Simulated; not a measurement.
**Ti2H: properties of a relaxed candidate**

This session takes a relaxed cell of Ti2H and sets out to compute bands, density of states and charges, tighten the relaxation and test it by its phonons.

Method: DFT PBE, scalar-relativistic, plane waves, PAW.

2 further runs of the same task are left out: 2 that didn't finish. Runs told in other sessions of the task aren't counted.

## Step 1: The starting structure

The structure is tetragonal, space group P4mm (No. 99). The conventional cell has a = 2.780 Å, b = 2.780 Å, c = 4.704 Å, α = 90.00°, β = 90.00°, γ = 90.00°. Ti (site symmetry 4mm) is surrounded by 4 H at 1.99 Å. Around Ti (site symmetry 4mm) lie 1 H at 1.98 Å. H (site symmetry 4mm) is surrounded by 5 Ti at 1.98 to 1.99 Å.

Structure file:

```cif
data_structure
_symmetry_space_group_name_H-M 'P 1'
_symmetry_Int_Tables_number 1
_cell_length_a 2.7798
_cell_length_b 2.7798
_cell_length_c 4.7043
_cell_angle_alpha 90.000
_cell_angle_beta 90.000
_cell_angle_gamma 90.000
_cell_volume 36.35
loop_
_atom_site_label
_atom_site_type_symbol
_atom_site_fract_x
_atom_site_fract_y
_atom_site_fract_z
_atom_site_occupancy
Ti1 Ti 0.00000 0.00000 0.31254 1
Ti2 Ti 0.50000 0.50000 0.83249 1
H1 H 0.50000 0.50000 0.25300 1
```

It is the end of an earlier relaxation with the same method, from a generated guess; it needn't be the stable form of this composition. At a tolerance of 0.05 Å it has space group P4mm (No. 99); it has 12.12 Å³/atom, an uncorrected energy of -0.19 eV/atom over the elements.

## Step 2: Bands, states and charges

The input, input.yaml:

```yaml
crystal:
  lattice:
    - [2.7798311, 0.0, 0.0]
    - [0.0, 2.7798311, 0.0]
    - [0.0, 0.0, 4.7043012]
  atoms:
    - { symbol: Ti, position: [0.0, 0.0, 0.312544] }
    - { symbol: Ti, position: [0.5, 0.5, 0.832489] }
    - { symbol: H, position: [0.5, 0.5, 0.252996] }
basis:
  ecutwfc: 420
kpoints:
  mp_grid: { grid: [16, 16, 10] }
  band_path:
    path:
      - [[0.0, 0.0, 0.0], [0.0, 0.5, 0.0], [0.5, 0.5, 0.0], [0.0, 0.0, 0.0], [0.0, 0.0, 0.5], [0.0, 0.5, 0.5], [0.5, 0.5, 0.5], [0.0, 0.0, 0.5]]
      - [[0.0, 0.5, 0.0], [0.0, 0.5, 0.5]]
      - [[0.5, 0.5, 0.0], [0.5, 0.5, 0.5]]
    npoints: 14
hamiltonian:
  xc: pbe
scf:
  occupations: { method: gaussian, width: 0.1 }
  n_extra_bands: 7
output:
  forces: true
  stress: true
  eigenvalues: true
  populations: true
  dos: { projected: true, de: 0.02, nscf_kmesh: { grid: [20, 20, 12] } }
  bader: true
  write_density: true
  write_potential: true
  elf: true
  volumetric_format: npy
```

Command:

```sh
> dft run input.yaml --threads 1 --pin off --max-ram 3072MiB --backend cpu --events-out ev --progress --plain --runs-dir out
```

Standard output:

```text
Warning: RAYON_NUM_THREADS=1 ignored (pool sized by the plan → 1); use --threads N
scf.n_extra_bands = 7 over 13 filled bands (N_el = 25.0): the run solves 20 bands
Engine: dft, x86_64-unknown-linux-gnu
Pseudopotentials: kind: paw
Pseudopotential: Ti, paw, valence charge 12, recommended cutoff 420 eV (normal), Ti.paw
Pseudopotential: H, paw, valence charge 1, recommended cutoff 420 eV (normal), H.paw
Functional definition: PBE
  parameter kappa = 0.804
  parameter beta = 0.06672455060314922
  exchange = pbe_x(kappa = kappa, mu = beta*pi^2/3)
  correlation = pbe_c(beta = beta)
Crystal: 3 atoms, lattice volume = 36.352 Å³
Basis set: ecut = 420 eV, 715 PW (Γ), exchange–correlation on 40×40×64 points (8 copies of the dense FFT grid, shifted against one another)
Bands: 20, of which v1, the nominal top of the filled ones, is band 13 counted from 1 (12 counted from 0)
Symmetry: 8 space group operations
Space group: P4mm (ITA 99), of the structure as read, at distance tolerance 3.3e-5 Å
k-points: 270 of 2560 (time reversal used)
Non-local potential: Ti, projectors of the file, l = 0: 3, l = 1: 2, l = 2: 3, l = 3: 1
Non-local potential: H, projectors of the file, l = 0: 2, l = 1: 1
PAW form: soft (Blöchl's): semilocal exchange-correlation on the pseudo side does not see the compensation charge
PAW one-centre angular grid: Ti, 590 points (default); XC on 64 Gauss nodes
PAW one-centre angular grid: H, 110 points (default); XC on 64 Gauss nodes
Initial density: superposition of atomic densities (neutral atoms: chi_scale 0, normalization atom), corrected by the library's trained network
Initial wavefunctions: pseudopotential atomic-orbital guess
Functional: x = pbe(κ = 0.804, μ = 0.2195149727645171), c = pbe(β = 0.06672455060314922)
SCF iter   1: F=—  HF=-5015.799952 eV  |F-HF|=—  |Δ(HF+E_count)|=         —  Δρ=2.24e-2  dr2=4.66e-1  ethr=1.77e-3  ⟨swp⟩=4.4  Hψ=22601  notcnv=0
preconditioner: auto → none  [metal: Δε(μ)=0.003 eV  Ē_g=4.899 eV  σ=0.100 eV  W_gap=0.02  n_scr=6 (ndim 8)  ℏωp=18.5 eV  f_vac=0.000  D(μ)=3.86/eV (n_scr^D=46)  sad-step TF]
SCF iter   2: F=—  HF=-5015.797510 eV  |F-HF|=—  |Δ(HF+E_count)|=   2.44e-3  Δρ=2.21e-2  dr2=4.37e-1  ethr=1.77e-3  ⟨swp⟩=1.0  Hψ=7560  notcnv=0
SCF iter   3: F=—  HF=-5015.775917 eV  |F-HF|=—  |Δ(HF+E_count)|=   2.16e-2  Δρ=8.70e-3  dr2=4.47e-2  ethr=1.75e-3  ⟨swp⟩=1.1  Hψ=5073  notcnv=0
SCF iter   4: F=—  HF=-5015.773703 eV  |F-HF|=—  |Δ(HF+E_count)|=   2.21e-3  Δρ=1.66e-3  dr2=2.10e-3  ethr=1.79e-4  ⟨swp⟩=2.0  Hψ=6480  notcnv=0
SCF iter   5: F=—  HF=-5015.773601 eV  |F-HF|=—  |Δ(HF+E_count)|=   1.02e-4  Δρ=9.91e-4  dr2=1.53e-3  ethr=8.39e-6  ⟨swp⟩=2.0  Hψ=6749  notcnv=0  defer=3
SCF iter   6: F=—  HF=-5015.773260 eV  |F-HF|=—  |Δ(HF+E_count)|=   3.41e-4  Δρ=2.81e-4  dr2=8.08e-5  ethr=6.13e-6  ⟨swp⟩=2.0  Hψ=5986  notcnv=0  defer=4
SCF iter   7: F=—  HF=-5015.773139 eV  |F-HF|=—  |Δ(HF+E_count)|=   1.22e-4  Δρ=5.73e-5  dr2=3.03e-6  ethr=3.23e-7  ⟨swp⟩=2.1  Hψ=6252  notcnv=0  defer=277
SCF iter   8: F=-5015.773138 eV  HF=-5015.773138 eV  |F-HF|=2.31e-8  |Δ(HF+E_count)|=   3.81e-7  Δρ=9.38e-6  dr2=4.58e-8  ethr=4.00e-10  ⟨swp⟩=8.5  Hψ=30014  notcnv=0
SCF 1 converged in 8 iterations: F = -5015.773138 eV  dr2 = 4.58e-8
NSCF: frozen V_eff on 129 k-points
NSCF: frozen V_eff on 462 k-points
SCF converged after 8 iterations
Free energy (F): -5015.773138 eV
Harris-Foulkes:  -5015.773138 eV  (|F-HF|=2.31e-8)
Internal energy: -5015.752863 eV  (E = F + TS)
E sigma→0 (E₀):  -5015.763001 eV
Entropy (-TS):   -0.020275 eV (-6.758 meV/atom)
Fermi energy:    13.076478 eV
--- Per-component energies (eV) ---
  E_band       = -316.360081
  E_kinetic    = 560.602580
  E_local      = -1654.791664  (includes V_loc(G=0)·N_el)
  E_nonlocal   = 17.895267
  E_hartree    = 679.880270
  E_xc         = -204.912234
  E_vxc        = -256.884066  (∫ρ·V_xc dr)
  E_paw        = -2096.074972  (= ΣΔE_a)
  E_vpaw       = -342.941428  (= ΣTr[D̂ρ^β])
  E_aug_tail   = -0.000945  (compensation charges beyond the density's cutoff)
  E_ewald      = -2318.351165
  E_smearing   = -0.020275  (= −TS)
  E_closure    = -0.000000  (closes the sum)
  Σ components = -5015.773138   (vs F -5015.773138, Δ=0.00e0)
--- Forces (eV/Å), atoms counted from 1 ---
  atom   1  Ti    -0.00000000     0.00000000     0.00006873
  atom   2  Ti     0.00000000     0.00000000    -0.00019527
  atom   3  H     -0.00000000     0.00000000     0.00016693
  max |Σ_I F_I| component: 4.04e-5 eV/Å
--- Stress (GPa, compression-positive) ---
       -0.011523       0.000000      -0.000000
        0.000000      -0.011523       0.000000
       -0.000000       0.000000       0.007109
  P = ⅓ Tr σ = -0.0053 GPa (-0.053 kbar)
--- Band table (eV; the first three rows and the last of 270) ---
  k-point 0: bands = ["-43.6276", "-43.5297", "-20.0697", "-19.6331", "-19.6331", "-19.5701", "-19.5172", "-19.5172", "4.3599", "9.2970", "11.5022", "12.9919", "13.2363", "14.3555", "14.4589", "14.4589", "16.0858", "16.5963", "16.6683", "16.6683"]
  k-point 1: bands = ["-43.6256", "-43.5316", "-20.0591", "-19.6306", "-19.6306", "-19.5818", "-19.5197", "-19.5197", "4.4080", "9.2795", "11.5307", "12.9522", "13.1134", "14.2906", "14.4985", "14.4985", "16.0950", "16.5862", "16.5945", "16.5945"]
  k-point 2: bands = ["-43.6202", "-43.5371", "-20.0285", "-19.6237", "-19.6237", "-19.6151", "-19.5267", "-19.5267", "4.5407", "9.2158", "11.6134", "12.8401", "12.8543", "14.1011", "14.6152", "14.6152", "16.1210", "16.3910", "16.3910", "16.5579"]
  k-point 269: bands = ["-43.4604", "-43.4196", "-20.0819", "-20.0819", "-20.0061", "-20.0061", "-19.7555", "-19.6415", "6.5418", "11.3186", "12.4947", "12.4947", "13.0530", "13.0530", "14.4873", "15.0654", "17.2778", "17.3382", "20.0627", "20.1263"]
--- Löwdin populations: 3 sites ---
  site symbol       q [e]
     0     Ti     11.7520
     1     Ti     11.7731
     2      H      1.2109
  spilling = 0.010559 (of n_electrons = 25.000000)
--- Bader charges: 3 sites ---
  site symbol  charge [e]  shift [e]
     0     Ti      0.5074     0.0001
     1     Ti      0.2916     0.0000
     2      H     -0.7990     0.0001
  estimated error of the sums over rays = 6.0e-4 e
```

It took 41 s on 1 thread of Intel Xeon Platinum 8488C (Sapphire Rapids), shared host; peak memory 0.51 GiB.

Site by site:

| atom | Löwdin electrons | Bader charge (e) | Bader volume (Å³) |
| --- | --- | --- | --- |
| Ti1 | 11.75 | +0.51 | 14.3 |
| Ti2 | 11.77 | +0.29 | 16.3 |
| H3 | 1.21 | -0.80 | 5.7 |

The Löwdin counts miss 0.26 of the 25 electrons, which the atomic orbitals do not span, so they are no charges.

From bands.tsv, the levels nearest the Fermi level at the path's corners, in eV from the Fermi level:

```tsv
point	band 10	band 11	band 12	band 13	band 14	band 15	band 16	band 17
Γ	-3.78	-1.57	-0.09	0.16	1.28	1.38	1.38	3.01
X	-2.11	-1.11	-0.89	-0.60	-0.20	1.32	1.88	2.68
M	-2.34	-1.65	-1.65	2.99	3.00	3.00	3.21	3.33
Γ	-3.78	-1.57	-0.09	0.16	1.28	1.38	1.38	3.01
Z	-4.19	-1.10	-0.68	-0.48	0.36	2.13	2.13	2.51
R	-2.79	-2.41	-0.13	0.02	0.63	0.99	1.48	3.12
A	-1.76	-0.58	-0.58	-0.02	-0.02	1.41	1.99	4.20
Z	-4.19	-1.10	-0.68	-0.48	0.36	2.13	2.13	2.51
X	-2.11	-1.11	-0.89	-0.60	-0.20	1.32	1.88	2.68
R	-2.79	-2.41	-0.13	0.02	0.63	0.99	1.48	3.12
M	-2.34	-1.65	-1.65	2.99	3.00	3.00	3.21	3.33
A	-1.76	-0.58	-0.58	-0.02	-0.02	1.41	1.99	4.20
```

States per cell in windows of 1 eV, from dos.tsv and pdos.tsv (zero at the Fermi level):

```
from  to  total  Ti 4s  Ti 3d  H 1s
  -8  -7   0.39   0.14   0.04  0.17
  -7  -6   1.16   0.16   0.33  0.61
  -6  -5   0.32   0.03   0.06  0.21
  -5  -4   0.01   0.01   0.00  0.00
  -4  -3   0.35   0.21   0.10  0.01
  -3  -2   1.08   0.37   0.63  0.03
  -2  -1   2.72   0.28   2.32  0.03
  -1   0   2.81   0.14   2.47  0.02
   0   1   2.79   0.11   2.53  0.01
   1   2   3.50   0.07   3.34  0.01
   2   3   3.45   0.05   3.32  0.02
```

The solved bands begin to run out at 3.2 eV, so nothing above is shown.

Below -8 eV lie 16 or so more states.

Density in a lattice plane of the grid's cell (edges 2.78 and 4.70 Å, at 0.500 of the third edge), which holds Ti and H.

Values in e/Å³, 12 rows by 8 columns:
```
 0.21  0.29  1.27  4.83  7.35  4.83  1.27  0.29
 0.20  0.34  2.38  7.93 10.23  7.93  2.38  0.34
 0.18  0.27  1.29  4.95  7.46  4.95  1.29  0.27
 0.17  0.19  0.31  0.71  1.12  0.71  0.31  0.19
 0.17  0.17  0.17  0.17  0.18  0.17  0.17  0.17
 0.18  0.17  0.16  0.16  0.16  0.16  0.16  0.17
 0.19  0.19  0.19  0.23  0.25  0.23  0.19  0.19
 0.22  0.22  0.28  0.50  0.73  0.50  0.28  0.22
 0.23  0.24  0.36  0.88  1.93  0.88  0.36  0.24
 0.22  0.22  0.29  0.50  0.72  0.50  0.29  0.22
 0.20  0.20  0.22  0.27  0.31  0.27  0.22  0.20
 0.20  0.22  0.33  0.70  1.10  0.70  0.33  0.22
```
Columns run along the first of these edges and rows up along the second, over one cell in 8 and 12 even steps from the bottom left corner. Atoms in the plane (fractional): Ti at (0.50, 0.83), H at (0.50, 0.25).

ELF in the same plane.

Ten even steps from '0' (0.04) to '9' (1.00):
```
32113555553112
21135643465311
11146510156411
11136510156311
11025654565201
32113555553112
44211122211124
55421000001245
65542211122455
54443333333444
33333445443333
22223567653222
11125799975211
11236999996321
22247999997422
33347999997433
44445788875444
55433333333345
55321000001235
54211123211124
```
Columns run along the first of these edges and rows up along the second, over one cell in 14 and 20 even steps from the bottom left corner. Atoms in the plane (fractional): Ti at (0.50, 0.83), H at (0.50, 0.25).

Both are smooth fields of the valence electrons: close to the nuclei they are not physical.

The highest ELF values outside the cores: 1.00 at H; 0.70 between the atoms, 2.0 Å from Ti.

## Step 3: Variant: xc revpbe, dispersion d4

The input, input.yaml:

```yaml
crystal:
  lattice:
    - [2.7798311, 0.0, 0.0]
    - [0.0, 2.7798311, 0.0]
    - [0.0, 0.0, 4.7043012]
  atoms:
    - { symbol: Ti, position: [0.0, 0.0, 0.312544] }
    - { symbol: Ti, position: [0.5, 0.5, 0.832489] }
    - { symbol: H, position: [0.5, 0.5, 0.252996] }
basis:
  ecutwfc: 420
kpoints:
  mp_grid: { grid: [16, 16, 10] }
hamiltonian:
  xc: revpbe
  dispersion: d4
scf:
  occupations: { method: gaussian, width: 0.1 }
output:
  forces: true
  eigenvalues: true
  stress: true
```

Command:

```sh
> dft run input.yaml --threads 1 --pin off --max-ram 3072MiB --backend cpu --events-out ev --progress --plain --runs-dir out
```

Standard output, cut to the lines that bear on the results:

```text
Warning: RAYON_NUM_THREADS=1 ignored (pool sized by the plan → 1); use --threads N
[...]
[... 3 set-up lines as earlier in the session ...]
Functional definition: revPBE
[...]
Crystal: 3 atoms, lattice volume = 36.352 Å³
[...]
  atom   3  H     -0.00000000     0.00000000     0.03657915
[...]
--- Stress (GPa, compression-positive) ---
       -1.376050       0.000000       0.000000
        0.000000      -1.376050       0.000000
       -0.000000       0.000000      -1.664317
  P = ⅓ Tr σ = -1.4721 GPa (-14.721 kbar)
--- Band table (eV; the first three rows and the last of 270) ---
  k-point 0: bands = ["-43.6530", "-43.5543", "-20.0438", "-19.6086", "-19.6086", "-19.5466", "-19.4944", "-19.4944", "4.4202", "9.3745", "11.5840", "13.0767", "13.2954", "14.4479", "14.5435", "14.5435", "16.1815"]
[...]
```

Wall time 13 s (1 thread of Intel Xeon Platinum 8488C (Sapphire Rapids), shared host); peak memory 0.49 GiB.

| run | ending | energy change | pressure (GPa) | gap (eV) | force (eV/Å) | cycles | time |
| --- | --- | --- | --- | --- | --- | --- | --- |
| step 2 | converged | - | 0.0 | 0.00 | 0.00 | 8 | 41 s |
| variant | converged | not comparable | -1.5 | 0.00 | 0.06 | 8 | 13 s |

After a change of functional the difference of the totals has no physical meaning; the pressure goes from 0.0 to -1.5 GPa and the largest force goes from 0.00 to 0.06 eV/Å. The dispersion term changed too.

(Continued in part 2 of 3.)
